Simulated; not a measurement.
**BeTe: one contact scaled**

One table from this session's results is given with a row withheld; the runs are named, their logs left out.

The COD entry's cell or inner coordinates are ideal or old and differ from later refinements, so a difference from it is no clean test against experiment.

Computed with an electronic-structure code (DFT LDA, with the methods named in each step, unless a step's input says otherwise).

8 further runs of the same task are left out: 7 for a broken database entry, 1 set aside as unsound or not needed. Runs told in other sessions of the task aren't counted.

## Starting point

The structure is cubic, space group F-43m (No. 216). The conventional cell has a = 5.540 Å, b = 5.540 Å, c = 5.540 Å, α = 90.00°, β = 90.00°, γ = 90.00°. Be (site symmetry -43m) is surrounded by 4 Te at 2.40 Å. Te (site symmetry -43m) has 4 Be at 2.40 Å in its first shell of neighbours.

As a file:

```cif
data_structure
_symmetry_space_group_name_H-M 'F-43m'
_symmetry_Int_Tables_number 216
_cell_length_a 5.5400
_cell_length_b 5.5400
_cell_length_c 5.5400
_cell_angle_alpha 90.000
_cell_angle_beta 90.000
_cell_angle_gamma 90.000
_cell_volume 170.03
loop_
_atom_site_label
_atom_site_type_symbol
_atom_site_symmetry_multiplicity
_atom_site_Wyckoff_symbol
_atom_site_fract_x
_atom_site_fract_y
_atom_site_fract_z
_atom_site_occupancy
Be1 Be 4 a 0.00000 0.00000 0.00000 1
Te1 Te 4 d 0.25000 0.25000 0.75000 1
```

The file gives the conventional cell by its symmetry; the runs use the cell typed in the input.

Atoms are numbered in the order of the input: Be1, Te2.

The first run:

The input, input.yaml:

```yaml
crystal:
  lattice:
    - [0.0, 2.77, 2.77]
    - [2.77, 0.0, 2.77]
    - [2.77, 2.77, 0.0]
  atoms:
    - { symbol: Be, position: [0.0, 0.0, 0.0] }
    - { symbol: Te, position: [0.25, 0.25, 0.25] }
kpoints:
  mp_grid: { grid: [9, 9, 9] }
scf:
  occupations: { method: fermi_dirac, width: 0.05 }
hamiltonian:
  xc: lda
  pseudopotentials: { kind: all_electron, lapw: { basis_error: 0.001 } }
output:
  forces: true
  stress: true
  eigenvalues: true
  populations: true
```

Command:

```console
> dft run input.yaml --threads 1 --pin off --max-ram 2048MiB --backend cpu --events-out ev --progress --plain --runs-dir out
```

Among the steps run: The bond as given, LAPW; Shortest bond scaled by 1, crystal datasets; Shortest bond scaled by 0.94, LAPW; Shortest bond scaled by 0.88, LAPW; Shortest bond scaled by 0.7, LAPW.

One of the session's tables, all rows but one given; the rest of the session is left out.

| method | length (Å) | F from the given length (eV/cell) | force along the bond (eV/Å) | pressure (GPa) | gap on the k mesh (eV) | largest force (eV/Å) |
| --- | --- | --- | --- | --- | --- | --- |
| LAPW | 1.679 | 4.365 | 18.056 | 31.22 | 0.51 | 18.056 |
| LAPW | 2.111 | ? | ? | ? | ? | ? |
| LAPW | 2.255 | 0.089 | 1.339 | 1.20 | 1.51 | 1.339 |
| LAPW | 2.399 | 0.000 | 0.000 | 0.52 | 1.82 | 0.000 |
| PAW | 1.679 | 4.360 | 18.019 | 31.17 | 0.51 | 18.020 |
| PAW | 2.111 | 0.418 | 3.360 | 3.70 | 1.14 | 3.360 |
| PAW | 2.255 | 0.089 | 1.338 | 1.19 | 1.51 | 1.338 |
| PAW | 2.399 | 0.000 | 0.000 | 0.51 | 1.82 | 0.000 |
| crystal datasets | 2.399 | – | 0.000 | 0.51 | 1.82 | 0.000 |

**Question.** Estimate the row for LAPW, 2.111.

The run gave: F from the given length (eV/cell): 0.418; force along the bond (eV/Å): 3.362; pressure (GPa): 3.71; gap on the k mesh (eV): 1.14; largest force (eV/Å): 3.362.

Limits of these values: Warnings in the runs' records: gradients without spin orbit, crystal datasets made.

Time and hardware: 9 timed runs behind this (inputs of 2 atoms) needed 1.5 to 41 s of wall time each (median 3.4 s), on one thread of Intel Xeon 6975P-C (Granite Rapids). The hosts were shared, and the program was a development build.
